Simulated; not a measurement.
# Ho2PbC: a trial structure relaxed

The task: take a trial cell of Ho2PbC to zero force and stress.

Method: DFT PBE, scalar-relativistic, plane waves, PAW; 4f electrons in the core of a trivalent norm-conserving potential.

## Step 1: The structure to begin with

It takes space group P4/mmm (No. 123, tetragonal). Conventional cell: a = 4.467 Å, b = 4.467 Å, c = 4.467 Å, α = 90.00°, β = 90.00°, γ = 90.00°. Around Ho (site symmetry mmm) lie 4 Ho at 3.16 Å and 4 Pb at 3.16 Å and 4 C at 3.16 Å. Pb (site symmetry 4/mmm) is surrounded by 8 Ho at 3.16 Å and 4 C at 3.16 Å. C (site symmetry 4/mmm) is surrounded by 8 Ho at 3.16 Å and 4 Pb at 3.16 Å.

Coordinates:

```cif
data_structure
_symmetry_space_group_name_H-M 'P 1'
_symmetry_Int_Tables_number 1
_cell_length_a 4.4665
_cell_length_b 4.4665
_cell_length_c 4.4665
_cell_angle_alpha 90.000
_cell_angle_beta 90.000
_cell_angle_gamma 90.000
_cell_volume 89.11
loop_
_atom_site_label
_atom_site_type_symbol
_atom_site_fract_x
_atom_site_fract_y
_atom_site_fract_z
_atom_site_occupancy
Ho1 Ho 0.00000 0.50000 0.50000 1
Ho2 Ho 0.50000 0.00000 0.50000 1
Pb1 Pb 0.50000 0.50000 0.00000 1
C1 C 0.00000 0.00000 0.00000 1
```

The cell is invented: species swapped into a database cell of ZnCu2Ni (P4/mmm, No. 123), with Pb on the Zn sites, Ho on the Cu sites and C on the Ni sites. Its size is a rough estimate.

## Step 2: A first look at the guess

input.yaml reads:

```yaml
crystal:
  lattice:
    - [4.46650729, 0.0, 0.0]
    - [0.0, 4.46650729, 0.0]
    - [0.0, 0.0, 4.46650729]
  atoms:
    - { symbol: Ho, position: [0.0, 0.5, 0.5] }
    - { symbol: Ho, position: [0.5, 0.0, 0.5] }
    - { symbol: Pb, position: [0.5, 0.5, 0.0] }
    - { symbol: C, position: [0.0, 0.0, 0.0] }
basis:
  ecutwfc: 690
kpoints:
  mp_grid: { grid: [4, 4, 4] }
hamiltonian:
  xc: pbe
  pseudopotentials:
    kind: paw
    paw: { Ho: "pseudopotentials/pbe/nc/lanthanide_3plus/Ho.nc.paw" }
scf:
  occupations: { method: gaussian, width: 0.1 }
  lower_state_search: "off"
output:
  forces: true
  stress: true
  eigenvalues: true
```

The run is started by

```sh
$ dft run input.yaml --threads 1 --pin off --max-ram 2560MiB --backend cpu --events-out ev --progress --plain --runs-dir out
```

The program printed (excerpt; [...] marks lines left out):

```text
[...]
SCF converged after 9 iterations
Free energy (F): -14557.268358 eV
[...]
E sigma→0 (E₀):  -14557.259674 eV
Entropy (-TS):   -0.017368 eV (-4.342 meV/atom)
Fermi energy:    11.826057 eV
[...]
--- Forces (eV/Å), atoms counted from 1 ---
  atom   1  Ho     0.00000000    -0.00000000     0.00000000
  atom   2  Ho     0.00000000    -0.00000000     0.00000000
  atom   3  Pb     0.00000000     0.00000000     0.00000000
  atom   4  C      0.00000000     0.00000000     0.00000000
[...]
--- Stress (GPa, compression-positive) ---
        1.465414       0.000000       0.000000
        0.000000       1.465414       0.000000
        0.000000       0.000000     -10.753624
  P = ⅓ Tr σ = -2.6076 GPa (-26.076 kbar)
--- Band table (eV; the first three rows and the last of 18) ---
  k-point 0: bands = ["-37.5696", "-37.4406", "-12.7660", "-12.7660", "-12.4673", "-12.2440", "-11.9777", "-11.9777", "-5.0106", "-5.0106", "-5.0027", "-4.9630", "-4.9025", "1.0656", "4.3396", "10.0405", "10.1577", "10.1577", "10.5990", "11.2217", "11.7194", "12.9777", "12.9777", "13.0814"]
[...]
```

It took 12 s on 1 thread of Intel Xeon at 2.50GHz (Skylake/Cascade Lake), shared host; peak memory 0.41 GiB.

From the probe: pressure -2.6 GPa, largest force 0.00 eV/Å, gap on this mesh none (metal). The coarse relaxation is skipped.

## Step 3: Final relaxation

Edit input.yaml of step 2 so:

```diff
@@ -13,3 +13,3 @@
 kpoints:
-  mp_grid: { grid: [4, 4, 4] }
+  mp_grid: { grid: [10, 10, 10] }
 hamiltonian:
@@ -21,3 +21,2 @@
   occupations: { method: gaussian, width: 0.1 }
-  lower_state_search: "off"
 output:
@@ -26 +25,6 @@
   eigenvalues: true
+relax:
+  adjacent_minimum: "off"
+  f_tol: 0.01
+  max_steps: 80
+  cell: { stress_tol: 0.05 }
```

The run is started by

```sh
$ dft run input.yaml --threads 1 --pin off --max-ram 2560MiB --backend cpu --events-out ev --progress --plain --runs-dir out
```

The program printed:

```text
Warning: RAYON_NUM_THREADS=1 ignored (pool sized by the plan → 1); use --threads N
Ho: read from a norm-conserving record beside PAW files; such a site has no one-centre terms, and under a hybrid no exact exchange with its core (scaled_semilocal), whatever hamiltonian.pseudopotentials.frozen_core_exchange says
Engine: dft, x86_64-unknown-linux-gnu
Pseudopotentials: kind: paw
Pseudopotential: Ho, nc, valence charge 11, recommended cutoff 680.284656 eV (normal), <dir>
Pseudopotential: Pb, paw, valence charge 14, recommended cutoff 420 eV (normal), Pb.paw
Pseudopotential: C, paw, valence charge 4, recommended cutoff 420 eV (normal), C.paw
Functional definition: PBE
  parameter kappa = 0.804
  parameter beta = 0.06672455060314922
  exchange = pbe_x(kappa = kappa, mu = beta*pi^2/3)
  correlation = pbe_c(beta = beta)
Crystal: 4 atoms, lattice volume = 89.105 Å³
Basis set: ecut = 690 eV, 3743 PW (Γ), exchange–correlation on 80×80×80 points (8 copies of the dense FFT grid, shifted against one another)
Bands: 24, of which v1, the nominal top of the filled ones, is band 20 counted from 1 (19 counted from 0)
Symmetry: 16 space group operations
Space group: P4/mmm (ITA 123), of the structure as read, at distance tolerance 4.5e-5 Å
k-points: 126 of 1000
Non-local potential: Ho, projectors of the file, l = 0: 2, l = 1: 2, l = 2: 2, l = 3: 1
Non-local potential: Pb, projectors of the file, l = 0: 2, l = 1: 2, l = 2: 2, l = 3: 2
Non-local potential: C, projectors of the file, l = 0: 2, l = 1: 2, l = 2: 1
PAW form: soft (Blöchl's): semilocal exchange-correlation on the pseudo side does not see the compensation charge
PAW one-centre angular grid: Pb, 590 points (default); XC on 64 Gauss nodes
PAW one-centre angular grid: C, 110 points (default); XC on 64 Gauss nodes
Initial density: superposition of atomic densities (chi_scale 0.1, normalization cell, long waves kept (reshape's long-wave potential 0.00 eV rms))
Initial wavefunctions: pseudopotential atomic-orbital guess
Functional: x = pbe(κ = 0.804, μ = 0.2195149727645171), c = pbe(β = 0.06672455060314922)
SCF iter   1: F=—  HF=-14559.578734 eV  |F-HF|=—  |Δ(HF+E_count)|=         —  Δρ=6.10e-2  dr2=8.94e0  ethr=3.10e-3  ⟨swp⟩=5.8  Hψ=14756  notcnv=0
preconditioner: auto → Kerker (q_TF=auto, 2.387 Å⁻¹)  [metal: Δε(μ)=0.005 eV  Ē_g=8.862 eV  σ=0.100 eV  W_gap=0.03  n_scr=18 (ndim 8)  ℏωp=19.3 eV  f_vac=0.000  D(μ)=2.60/eV (n_scr^D=18)]
SCF iter   2: F=—  HF=-14557.808072 eV  |F-HF|=—  |Δ(HF+E_count)|=    1.77e0  Δρ=2.83e-2  dr2=2.17e0  ethr=3.10e-3  ⟨swp⟩=3.0  Hψ=6540  notcnv=0  defer=5
SCF iter   3: F=—  HF=-14557.308844 eV  |F-HF|=—  |Δ(HF+E_count)|=   4.99e-1  Δρ=1.57e-2  dr2=4.46e-1  ethr=3.10e-3  ⟨swp⟩=3.0  Hψ=5920  notcnv=0  defer=5
SCF iter   4: F=—  HF=-14557.241547 eV  |F-HF|=—  |Δ(HF+E_count)|=   6.73e-2  Δρ=4.87e-3  dr2=1.89e-2  ethr=1.11e-3  ⟨swp⟩=3.0  Hψ=5662  notcnv=0  defer=1
SCF iter   5: F=—  HF=-14557.239575 eV  |F-HF|=—  |Δ(HF+E_count)|=   1.97e-3  Δρ=1.54e-3  dr2=2.43e-3  ethr=4.73e-5  ⟨swp⟩=2.1  Hψ=5062  notcnv=0  defer=1
SCF iter   6: F=—  HF=-14557.239348 eV  |F-HF|=—  |Δ(HF+E_count)|=   2.26e-4  Δρ=3.92e-4  dr2=1.26e-4  ethr=6.08e-6  ⟨swp⟩=2.4  Hψ=5346  notcnv=0  defer=1
SCF iter   7: F=—  HF=-14557.239341 eV  |F-HF|=—  |Δ(HF+E_count)|=   7.01e-6  Δρ=7.39e-5  dr2=7.75e-6  ethr=3.16e-7  ⟨swp⟩=2.1  Hψ=5301  notcnv=0  defer=1
SCF iter   8: F=—  HF=-14557.239362 eV  |F-HF|=—  |Δ(HF+E_count)|=   2.02e-5  Δρ=1.71e-5  dr2=4.12e-7  ethr=1.94e-8  ⟨swp⟩=2.2  Hψ=4998  notcnv=0  defer=1
SCF iter   9: F=-14557.239362 eV  HF=-14557.239362 eV  |F-HF|=1.53e-8  |Δ(HF+E_count)|=   2.61e-8  Δρ=3.76e-6  dr2=2.77e-8  ethr=2.50e-10  ⟨swp⟩=9.4  Hψ=19417  notcnv=0
SCF 1 converged in 9 iterations: F = -14557.239362 eV  dr2 = 2.77e-8
relax step   1: F+E_penalty+E_count = -14557.23936157 eV  Δ(F+E_penalty+E_count) = +0.000e0 eV  max|allowed force component| = 1.716e-29 eV/Å  Δτ_max = 0.0000 Å  P = -2.206 GPa  Ω = 89.105 Å³  (9 SCF iters, dr2 threshold 1.00e-7 eV, accepted)
Crystal: 4 atoms, lattice volume = 86.648 Å³
Basis set: ecut = 690 eV, 3615 PW (Γ), exchange–correlation on 80×80×80 points (8 copies of the dense FFT grid, shifted against one another)
Initial density: handed on by an earlier stage of this run
Initial wavefunctions: those handed on with the density
iter 1 solved again at ethr=9.35e-5 eV; its pass at ethr=3.10e-3 eV (dr2=3.74e-2 eV) is discarded
SCF iter   1: F=—  HF=-14557.503330 eV  |F-HF|=—  |Δ(HF+E_count)|=         —  Δρ=5.21e-3  dr2=3.87e-2  ethr=9.35e-5  ⟨swp⟩=2.0  Hψ=23214  notcnv=0
preconditioner: auto → Kerker (q_TF=auto, 2.399 Å⁻¹)  [metal: Δε(μ)=0.005 eV  Ē_g=10.760 eV  σ=0.100 eV  W_gap=0.03  n_scr=18 (ndim 8)  ℏωp=19.5 eV  f_vac=0.000  D(μ)=2.97/eV (n_scr^D=26)]
SCF iter   2: F=—  HF=-14557.497918 eV  |F-HF|=—  |Δ(HF+E_count)|=   5.41e-3  Δρ=2.84e-3  dr2=9.40e-3  ethr=9.35e-5  ⟨swp⟩=2.0  Hψ=3349  notcnv=0
SCF iter   3: F=—  HF=-14557.496256 eV  |F-HF|=—  |Δ(HF+E_count)|=   1.66e-3  Δρ=1.11e-3  dr2=2.15e-3  ethr=2.35e-5  ⟨swp⟩=2.5  Hψ=4728  notcnv=0
SCF iter   4: F=—  HF=-14557.495950 eV  |F-HF|=—  |Δ(HF+E_count)|=   3.06e-4  Δρ=2.79e-4  dr2=5.40e-5  ethr=5.38e-6  ⟨swp⟩=2.2  Hψ=4376  notcnv=0
SCF iter   5: F=—  HF=-14557.495965 eV  |F-HF|=—  |Δ(HF+E_count)|=   1.52e-5  Δρ=6.13e-5  dr2=5.82e-6  ethr=1.35e-7  ⟨swp⟩=2.1  Hψ=5202  notcnv=0
SCF iter   6: F=—  HF=-14557.495965 eV  |F-HF|=—  |Δ(HF+E_count)|=   8.03e-7  Δρ=2.12e-5  dr2=4.73e-7  ethr=1.45e-8  ⟨swp⟩=2.2  Hψ=5167  notcnv=0
SCF iter   7: F=-14557.495965 eV  HF=-14557.495965 eV  |F-HF|=9.91e-9  |Δ(HF+E_count)|=   2.33e-8  Δρ=6.49e-6  dr2=3.91e-8  ethr=1.00e-9  ⟨swp⟩=7.9  Hψ=16392  notcnv=0
the search or the solves at the SCF's close seem to have found levels that the self-consistency loop had missed (the run counts 1). By its estimate they hold under 1e-12 electrons; where the run keeps them, the occupations were computed again with them
SCF 2 converged in 7 iterations: F = -14557.495965 eV  dr2 = 3.91e-8
relax step   2: F+E_penalty+E_count = -14557.49596462 eV  Δ(F+E_penalty+E_count) = -2.566e-1 eV  max|allowed force component| = 4.501e-29 eV/Å  Δτ_max = 0.0000 Å  P = -0.251 GPa  Ω = 86.648 Å³  energy of the carried Pulay correction = +8.542e-5 eV  (7 SCF iters, dr2 threshold 4.00e-7 eV, accepted)
Crystal: 4 atoms, lattice volume = 86.797 Å³
Basis set: ecut = 690 eV, 3569 PW (Γ), exchange–correlation on 80×80×80 points (8 copies of the dense FFT grid, shifted against one another)
iter 1 solved again at ethr=4.22e-4 eV; its pass at ethr=3.10e-3 eV (dr2=1.69e-1 eV) is discarded
SCF iter   1: F=—  HF=-14557.713012 eV  |F-HF|=—  |Δ(HF+E_count)|=         —  Δρ=9.35e-3  dr2=1.70e-1  ethr=4.22e-4  ⟨swp⟩=1.5  Hψ=24005  notcnv=0
preconditioner: auto → Kerker (q_TF=auto, 2.398 Å⁻¹)  [metal: Δε(μ)=0.006 eV  Ē_g=10.811 eV  σ=0.100 eV  W_gap=0.03  n_scr=18 (ndim 8)  ℏωp=19.5 eV  f_vac=0.000  D(μ)=3.64/eV (n_scr^D=30)]
SCF iter   2: F=—  HF=-14557.689558 eV  |F-HF|=—  |Δ(HF+E_count)|=   2.35e-2  Δρ=4.47e-3  dr2=2.80e-2  ethr=4.22e-4  ⟨swp⟩=2.1  Hψ=4123  notcnv=0
SCF iter   3: F=—  HF=-14557.683987 eV  |F-HF|=—  |Δ(HF+E_count)|=   5.57e-3  Δρ=2.18e-3  dr2=9.29e-3  ethr=7.01e-5  ⟨swp⟩=2.0  Hψ=4385  notcnv=0
SCF iter   4: F=—  HF=-14557.681848 eV  |F-HF|=—  |Δ(HF+E_count)|=   2.14e-3  Δρ=3.61e-4  dr2=1.43e-4  ethr=2.32e-5  ⟨swp⟩=2.1  Hψ=4284  notcnv=0
SCF iter   5: F=—  HF=-14557.681888 eV  |F-HF|=—  |Δ(HF+E_count)|=   3.94e-5  Δρ=1.23e-4  dr2=1.92e-5  ethr=3.58e-7  ⟨swp⟩=2.7  Hψ=5795  notcnv=0
SCF iter   6: F=-14557.681886 eV  HF=-14557.681886 eV  |F-HF|=5.23e-8  |Δ(HF+E_count)|=   1.97e-6  Δρ=1.92e-5  dr2=3.77e-7  ethr=1.00e-9  ⟨swp⟩=8.4  Hψ=20699  notcnv=0
SCF 3 converged in 6 iterations: F = -14557.681886 eV  dr2 = 3.77e-7
relax step   3: F+E_penalty+E_count = -14557.68188569 eV  Δ(F+E_penalty+E_count) = -1.859e-1 eV  max|allowed force component| = 1.671e-29 eV/Å  Δτ_max = 0.0000 Å  P = +0.251 GPa  Ω = 86.797 Å³  energy of the carried Pulay correction = +6.403e-5 eV  (6 SCF iters, dr2 threshold 4.00e-7 eV, accepted)
[... 11 lines left out ...]
relax step   4: F+E_penalty+E_count = -14557.72445663 eV  Δ(F+E_penalty+E_count) = -4.257e-2 eV  max|allowed force component| = 5.492e-29 eV/Å  Δτ_max = 0.0000 Å  P = +0.409 GPa  Ω = 87.596 Å³  energy of the carried Pulay correction = +1.937e-5 eV  (6 SCF iters, dr2 threshold 4.00e-7 eV, accepted)
[... 10 lines left out ...]
relax step   5: F+E_penalty+E_count = -14557.72507012 eV  Δ(F+E_penalty+E_count) = -6.135e-4 eV  max|allowed force component| = 8.865e-29 eV/Å  Δτ_max = 0.0000 Å  P = -0.216 GPa  Ω = 88.309 Å³  energy of the carried Pulay correction = -8.392e-6 eV  (5 SCF iters, dr2 threshold 4.00e-7 eV, accepted)
[... 10 lines left out ...]
relax step   6: F+E_penalty+E_count = -14557.72526262 eV  Δ(F+E_penalty+E_count) = -1.925e-4 eV  max|allowed force component| = 4.339e-30 eV/Å  Δτ_max = 0.0000 Å  P = -0.002 GPa  Ω = 88.041 Å³  energy of the carried Pulay correction = +2.337e-6 eV  (5 SCF iters, dr2 threshold 1.41e-7 eV, accepted)
[... 12 lines left out ...]
relax step   7: F+E_penalty+E_count = -14557.72692247 eV  Δ(F+E_penalty+E_count) = -1.660e-3 eV  max|allowed force component| = 2.465e-30 eV/Å  Δτ_max = 0.0000 Å  P = +0.043 GPa  Ω = 88.041 Å³  stress off target by 6.59e-2 GPa  SCF on the basis re-selected at this cell (its energy is not comparable with the rows above)  (7 SCF iters)
[... 11 lines left out ...]
relax step   8: F+E_penalty+E_count = -14557.72694679 eV  Δ(F+E_penalty+E_count) = -2.432e-5 eV  max|allowed force component| = 4.418e-29 eV/Å  Δτ_max = 0.0000 Å  P = +0.001 GPa  Ω = 88.111 Å³  energy of the carried Pulay correction = -2.884e-6 eV  (5 SCF iters, dr2 threshold 1.09e-8 eV, accepted)
iter 1 solved again at ethr=5.00e-7 eV; its pass at ethr=3.10e-3 eV (dr2=2.00e-4 eV) is discarded
SCF iter   1: F=—  HF=-14557.726953 eV  |F-HF|=—  |Δ(HF+E_count)|=         —  Δρ=2.52e-6  dr2=6.76e-9  ethr=5.00e-7  ⟨swp⟩=4.2  Hψ=25429  notcnv=0
eigensolver tolerance schedule: the retry pair's looser diagonalisation over-reported the residual by 29594.13 of it (diagonalisation noise at an unbounded share of the residual, at the tolerance the schedule requests for it); recorded, not acted on — ethr = c·dr2/N_el stays at c = 1.0e-1
preconditioner: auto → Kerker (q_TF=auto, 2.392 Å⁻¹)  [metal: Δε(μ)=0.010 eV  Ē_g=10.656 eV  σ=0.100 eV  W_gap=0.06  n_scr=18 (ndim 8)  ℏωp=19.4 eV  f_vac=0.000  D(μ)=3.60/eV (n_scr^D=30)]
SCF iter   2: F=—  HF=-14557.726950 eV  |F-HF|=—  |Δ(HF+E_count)|=   2.80e-6  Δρ=1.58e-6  dr2=3.32e-9  ethr=1.69e-11  ⟨swp⟩=4.8  Hψ=11032  notcnv=0
SCF iter   3: F=—  HF=-14557.726950 eV  |F-HF|=—  |Δ(HF+E_count)|=   1.80e-9  Δρ=8.85e-7  dr2=1.47e-9  ethr=8.29e-12  ⟨swp⟩=1.7  Hψ=3633  notcnv=0
SCF iter   4: F=—  HF=-14557.726950 eV  |F-HF|=—  |Δ(HF+E_count)|=  1.46e-10  Δρ=4.96e-7  dr2=3.27e-10  ethr=3.67e-12  ⟨swp⟩=2.2  Hψ=4909  notcnv=0
SCF iter   5: F=-14557.726950 eV  HF=-14557.726950 eV  |F-HF|=9.09e-12  |Δ(HF+E_count)|=  6.73e-11  Δρ=1.81e-7  dr2=2.79e-11  ethr=1.00e-12  ⟨swp⟩=6.5  Hψ=17266  notcnv=0
SCF 9 converged in 5 iterations: F = -14557.726950 eV  dr2 = 2.79e-11
relax step   9: F+E_penalty+E_count = -14557.72694970 eV  Δ(F+E_penalty+E_count) = -2.914e-6 eV  max|allowed force component| = 2.524e-29 eV/Å  Δτ_max = 0.0000 Å  P = +0.001 GPa  Ω = 88.111 Å³  stress off target by 2.50e-3 GPa  SCF on the basis re-selected at this cell (its energy is not comparable with the rows above)  (5 SCF iters)
basis re-selected at this cell: Δ(F+E_penalty+E_count) = -2.914e-6 eV, ΔP = +0.000 GPa vs the last step (what re-selecting the basis moved, of the pressure what is left beyond the Pulay correction that the steps carried, after the strain that the cell walked since its last selection, with what the two solves' SCF thresholds leave and, on support functions, any second-order correction that the steps lacked; it is no measure of the basis error at this ecutwfc). This SCF's stress stands 2.50e-3 GPa from its target on what of the cell is left free (relax.cell.stress_tol is 5.00e-2 GPa) and its largest allowed force component is 2.52e-29 eV/Å (relax.f_tol is 1.00e-2 eV/Å): within both
SCF converged after 5 iterations
Free energy (F): -14557.726950 eV
Harris-Foulkes:  -14557.726950 eV  (|F-HF|=9.09e-12)
Internal energy: -14557.708952 eV  (E = F + TS)
E sigma→0 (E₀):  -14557.717951 eV
Entropy (-TS):   -0.017998 eV (-4.499 meV/atom)
Fermi energy:    11.997029 eV
--- Per-component energies (eV) ---
  E_band       = -232.807015
  E_kinetic    = 963.742762
  E_local      = -2143.132721  (includes V_loc(G=0)·N_el)
  E_nonlocal   = 404.947869
  E_hartree    = 743.208693
  E_xc         = -870.848428
  E_vxc        = -598.715538  (∫ρ·V_xc dr)
  E_paw        = -10507.061295  (= ΣΔE_a)
  E_vpaw       = -346.066956  (= ΣTr[D̂ρ^β])
  E_aug_tail   = -0.000001  (compensation charges beyond the density's cutoff)
  E_ewald      = -3148.565832
  E_smearing   = -0.017998  (= −TS)
  E_closure    = 0.000000  (closes the sum)
  Σ components = -14557.726950   (vs F -14557.726950, Δ=0.00e0)
--- Forces (eV/Å), atoms counted from 1 ---
  atom   1  Ho     0.00000000     0.00000000     0.00000000
  atom   2  Ho     0.00000000     0.00000000     0.00000000
  atom   3  Pb     0.00000000     0.00000000     0.00000000
  atom   4  C      0.00000000     0.00000000     0.00000000
  max |Σ_I F_I| component: 5.05e-29 eV/Å
--- Stress (GPa, compression-positive) ---
        0.002502       0.000000       0.000000
        0.000000       0.002502       0.000000
        0.000000       0.000000      -0.000975
  P = ⅓ Tr σ = 0.0013 GPa (0.013 kbar)
--- Band table (eV; the first three rows and the last of 126) ---
  k-point 0: bands = ["-37.5025", "-37.4438", "-12.5728", "-12.5728", "-12.2843", "-12.1695", "-12.1006", "-12.1006", "-4.8647", "-4.8585", "-4.8585", "-4.8478", "-4.7503", "1.2718", "3.8247", "10.1774", "10.1774", "11.3073", "11.5287", "11.9535", "12.2990", "13.3567", "13.9345", "13.9345"]
  k-point 1: bands = ["-37.5021", "-37.4434", "-12.5728", "-12.5728", "-12.3017", "-12.1838", "-12.1001", "-12.1001", "-4.8577", "-4.8522", "-4.8522", "-4.8334", "-4.7493", "1.3811", "3.8845", "9.9833", "9.9833", "10.5683", "11.5462", "11.9710", "12.5108", "13.1763", "13.6033", "13.6033"]
  k-point 2: bands = ["-37.5008", "-37.4423", "-12.5728", "-12.5728", "-12.3468", "-12.2208", "-12.0986", "-12.0986", "-4.8396", "-4.8357", "-4.8357", "-4.7956", "-4.7469", "1.6909", "4.0589", "9.4168", "9.5576", "9.5576", "10.9494", "11.5931", "13.1372", "13.1549", "13.1549", "13.5984"]
  k-point 125: bands = ["-37.4683", "-37.4683", "-12.6920", "-12.5489", "-12.3666", "-12.3666", "-12.0940", "-12.0016", "-4.8938", "-4.8938", "-4.8477", "-4.7604", "-4.6873", "3.0859", "3.3142", "9.6029", "9.6029", "9.9621", "10.4698", "11.3171", "11.3171", "14.6207", "14.8530", "14.8530"]
--- Relaxed structure (7 steps of the walk, 7 accepted, 2 SCFs on fresh bases) ---
  F+E_penalty+E_count = -14557.72694970 eV   max|allowed force component| = 2.524e-29 eV/Å   (the final SCF, on the basis selected at the relaxed cell)
  cell:  # Å, volume = 88.1113 Å³
    - [4.7670267515612705, -4.81482486096809e-34, 0.0]
    - [-4.81482486096809e-34, 4.7670267515612705, 0.0]
    - [0.0, 0.0, 3.877361493461549]
  atoms:
    - { symbol: Ho, position: [-1.4632795081751461e-36, 0.5, 0.5] }
    - { symbol: Ho, position: [0.5, 2.7370695836369824e-37, 0.5] }
    - { symbol: Pb, position: [0.5, 0.5, 0.0] }
    - { symbol: C, position: [7.800648313365365e-36, -7.579577308533148e-37, 0.0] }
```

It took 11 min on 1 thread of Intel Xeon at 2.50GHz (Skylake/Cascade Lake), shared host; peak memory 0.73 GiB.

Relaxation path:

| step | E - E(step 1) (eV/cell) | largest force component (eV/Å) | pressure (GPa) | volume (Å³) |
| --- | --- | --- | --- | --- |
| 1 | 0.0000 | 0.0000 | -2.21 | 89.11 |
| 2 | -0.2566 | 0.0000 | -0.25 | 86.65 |
| 3 | -0.4425 | 0.0000 | 0.25 | 86.80 |
| 4 | -0.4851 | 0.0000 | 0.41 | 87.60 |
| 5 | -0.4857 | 0.0000 | -0.22 | 88.31 |
| 6 | -0.4859 | 0.0000 | 0.00 | 88.04 |
| 7 | -0.4876 | 0.0000 | 0.04 | 88.04 |
| 8 | -0.4876 | 0.0000 | 0.00 | 88.11 |
| 9 | -0.4876 | 0.0000 | 0.00 | 88.11 |

Step 1 is the start. Steps 7, 9 each repeat the geometry before them on a plane-wave basis chosen anew, so the energy can jump there without any move.

|  | before | after | change |
| --- | --- | --- | --- |
| a (Å) | 4.467 | 4.767 | +6.7 % |
| b (Å) | 4.467 | 4.767 | +6.7 % |
| c (Å) | 4.467 | 3.877 | -13.2 % |
| volume (Å³/atom) | 22.28 | 22.03 | -1.1 % |
| shortest distance (Å) | 3.158 | 3.072 | -2.7 % |
| space group (0.01 Å) | P4/mmm | P4/mmm | same |

The run keeps the 16 symmetry operations of the start, so it could not have lowered the symmetry.

[end of part 1 of 2]
